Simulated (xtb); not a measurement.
**B2Si2H8O (SMILES BOB[SiH2][SiH3]) at GFN2-xTB**

We compute a structure relaxation of B2Si2H8O. 

The calculation is run with xtb 6.7.1.

### 1 The structure to begin with

B2Si2H8O: 13 atoms, total charge 0, spin state singlet. As SMILES, `BOB[SiH2][SiH3]`. All atoms were displaced at random from a relaxed shape. The run starts from this shape.

Bond lengths: B1–O2 1.273 Å, O2–B3 1.336 Å, B3–Si4 1.943 Å, Si4–Si5 2.179 Å, B1–H6 1.267 Å, B1–H7 1.226 Å, B3–H8 1.258 Å, Si4–H9 1.510 Å, Si4–H10 1.477 Å, Si5–H11 1.522 Å, Si5–H12 1.541 Å, Si5–H13 1.484 Å. Some angles: B1–O2–B3 169.8°, O2–B3–Si4 122.3°, B3–Si4–Si5 114.7°, O2–B1–H6 114.8°, O2–B1–H7 123.6°, O2–B3–H8 112.9°, Si4–B3–H8 124.8°, B3–Si4–H9 112.3°, B3–Si4–H10 106.2°, Si5–Si4–H9 110.1°.

### 2 A structure relaxation at GFN2-xTB

Input file input.inp:

```
$opt
   engine=lbfgs
$end
```

Input file mol.xyz:

```xyz
13

B     -1.596980    -0.071230     1.924390
O     -0.787940    -0.859510     1.336830
B      0.094440    -1.506060     0.569520
Si     0.882440    -0.700310    -1.013730
Si     0.539360     1.442190    -1.213010
H     -1.085330     0.613550     2.859960
H     -2.775300     0.049340     1.609180
H      0.314120    -2.681180     0.961130
H      0.474090    -1.410260    -2.282000
H      2.300010    -1.114510    -1.025500
H      1.156930     2.280070    -0.102330
H      1.242680     2.141590    -2.392730
H     -0.864880     1.917510    -1.284150
```

On the command line:

```
$ xtb --input input.inp -o normal --gfn 2 -- mol.xyz > run.log
```

The program printed:

```text
* xtb version 6.7.1
[...]
          :  # basis functions                  40          :
[...]
          :  # electrons                        28          :
[...]
          :  Hamiltonian                  GFN2-xTB          :
[...]
          :  net charge                          0          :
          :  unpaired electrons                  0          :
[...]
   *** convergence criteria satisfied after 14 iterations ***
[...]
   *** GEOMETRY OPTIMIZATION CONVERGED AFTER 11 CYCLES ***
[...]
   *** convergence criteria satisfied after 3 iterations ***
[...]
         ::                     SUMMARY                     ::
         :::::::::::::::::::::::::::::::::::::::::::::::::::::
         :: total energy             -14.137007587611 Eh    ::
         :: gradient norm              0.000517379887 Eh/a0 ::
         :: HOMO-LUMO gap              3.219312988284 eV    ::
         ::.................................................::
         :: SCC energy               -14.271829049786 Eh    ::
         :: -> isotropic ES            0.061776630366 Eh    ::
         :: -> anisotropic ES          0.004956774747 Eh    ::
         :: -> anisotropic XC          0.003244803519 Eh    ::
         :: -> dispersion             -0.008462281823 Eh    ::
         :: repulsion energy           0.134821462176 Eh    ::
         :: add. restraining           0.000000000000 Eh    ::
         :: total charge               0.000000000000 e     ::
         :::::::::::::::::::::::::::::::::::::::::::::::::::::
[...]
        14        2.0000           -0.3523758              -9.5886 (HOMO)
        15                         -0.2340682              -6.3693 (LUMO)
[...]
     #   Z          covCN         q      C6AA      α(0)
     1   5 B        2.662     0.294    17.261     6.993
     2   8 O        1.578    -0.254    18.263     5.767
     3   5 B        2.656     0.231    18.143     7.174
     4  14 Si       3.703     0.301   102.194    19.360
     5  14 Si       3.693     0.355   100.861    19.236
     6   1 H        0.935    -0.096     5.414     3.638
     7   1 H        0.936    -0.096     5.407     3.636
     8   1 H        0.933    -0.107     5.826     3.774
     9   1 H        0.914    -0.125     6.548     4.002
    10   1 H        0.914    -0.127     6.621     4.025
    11   1 H        0.917    -0.128     6.664     4.038
    12   1 H        0.918    -0.116     6.170     3.885
    13   1 H        0.917    -0.131     6.791     4.076
[...]
     #   Z sym  total        # sym  WBO       # sym  WBO       # sym  WBO
 ---------------------------------------------------------------------------
     1   5 B    3.350 --     2 O    1.316     7 H    0.944     6 H    0.944
     2   8 O    2.667 --     3 B    1.356     1 B    1.316
     3   5 B    3.352 --     2 O    1.356     8 H    0.950     4 Si   0.834
     4  14 Si   3.611 --    10 H    0.893     9 H    0.892     5 Si   0.864
                             3 B    0.834
     5  14 Si   3.657 --    12 H    0.901    11 H    0.898    13 H    0.898
                             4 Si   0.864
     6   1 H    0.990 --     1 B    0.944
     7   1 H    0.991 --     1 B    0.944
     8   1 H    0.988 --     3 B    0.950
     9   1 H    0.984 --     4 Si   0.892
    10   1 H    0.983 --     4 Si   0.893
    11   1 H    0.984 --     5 Si   0.898
[...]
molecular dipole:
                 x           y           z       tot (Debye)
 q only:        0.083      -0.182      -0.034
   full:       -0.132      -0.349       0.330       1.266
molecular quadrupole (traceless):
[...]
          | TOTAL ENERGY              -14.137007587611 Eh   |
          | GRADIENT NORM               0.000517379887 Eh/α |
          | HOMO-LUMO GAP               3.219312988284 eV   |
           -------------------------------------------------
[...]
```

Standard error:

```text
normal termination of xtb
```

Run time: 0.41 s. Hardware: 1 thread of Intel Xeon at 2.50GHz (Skylake/Cascade Lake), shared host.

Steps, from the record of the run:

| step | energy from the first frame kept (eV) |
| --- | --- |
| 0 | 0.0000 |
| 1 | -0.4008 |
| 2 | -0.4254 |
| 3 | -0.3771 |
| 4 | -0.4963 |
| 5 | -0.4695 |
| 6 | -0.5027 |
| 7 | -0.5036 |
| 8 | -0.5044 |
| 9 | -0.5060 |
| 10 | -0.5062 |
| 11 | -0.5063 |
| 12 | -0.5063 |

After the run. Bond lengths: B1–O2 1.296 Å, O2–B3 1.296 Å, B3–Si4 1.985 Å, Si4–Si5 2.316 Å, B1–H6 1.180 Å, B1–H7 1.180 Å, B3–H8 1.185 Å, Si4–H9 1.478 Å, Si4–H10 1.477 Å, Si5–H11 1.468 Å, Si5–H12 1.465 Å, Si5–H13 1.469 Å. Some angles: B1–O2–B3 176.9°, O2–B3–Si4 119.1°, B3–Si4–Si5 112.8°, O2–B1–H6 119.3°, O2–B1–H7 119.4°, O2–B3–H8 117.5°, Si4–B3–H8 123.4°, B3–Si4–H9 111.4°, B3–Si4–H10 112.1°, Si5–Si4–H9 108.9°.

### 3 Summary of results

At GFN2-xTB:

| quantity | value |
| --- | --- |
| total energy at the end | -14.13701 Eh |
| dipole moment | 1.27 D |
| HOMO energy | -9.59 eV |
| LUMO energy | -6.37 eV |
| HOMO–LUMO gap | 3.22 eV |
| dispersion energy | -22.22 kJ/mol |
| mean polarisability (D4 model) | 89.6 bohr³ |

What this shows: At the final geometry: Bond lengths: B1–O2 1.296 Å, O2–B3 1.296 Å, B3–Si4 1.985 Å, Si4–Si5 2.316 Å, B1–H6 1.180 Å, B1–H7 1.180 Å, B3–H8 1.185 Å, Si4–H9 1.478 Å, Si4–H10 1.477 Å, Si5–H11 1.468 Å, Si5–H12 1.465 Å, Si5–H13 1.469 Å. Some angles: B1–O2–B3 176.9°, O2–B3–Si4 119.1°, B3–Si4–Si5 112.8°, O2–B1–H6 119.3°, O2–B1–H7 119.4°, O2–B3–H8 117.5°, Si4–B3–H8 123.4°, B3–Si4–H9 111.4°, B3–Si4–H10 112.1°, Si5–Si4–H9 108.9°. Mulliken charges run from -0.25 on O2 to +0.35 on Si5.
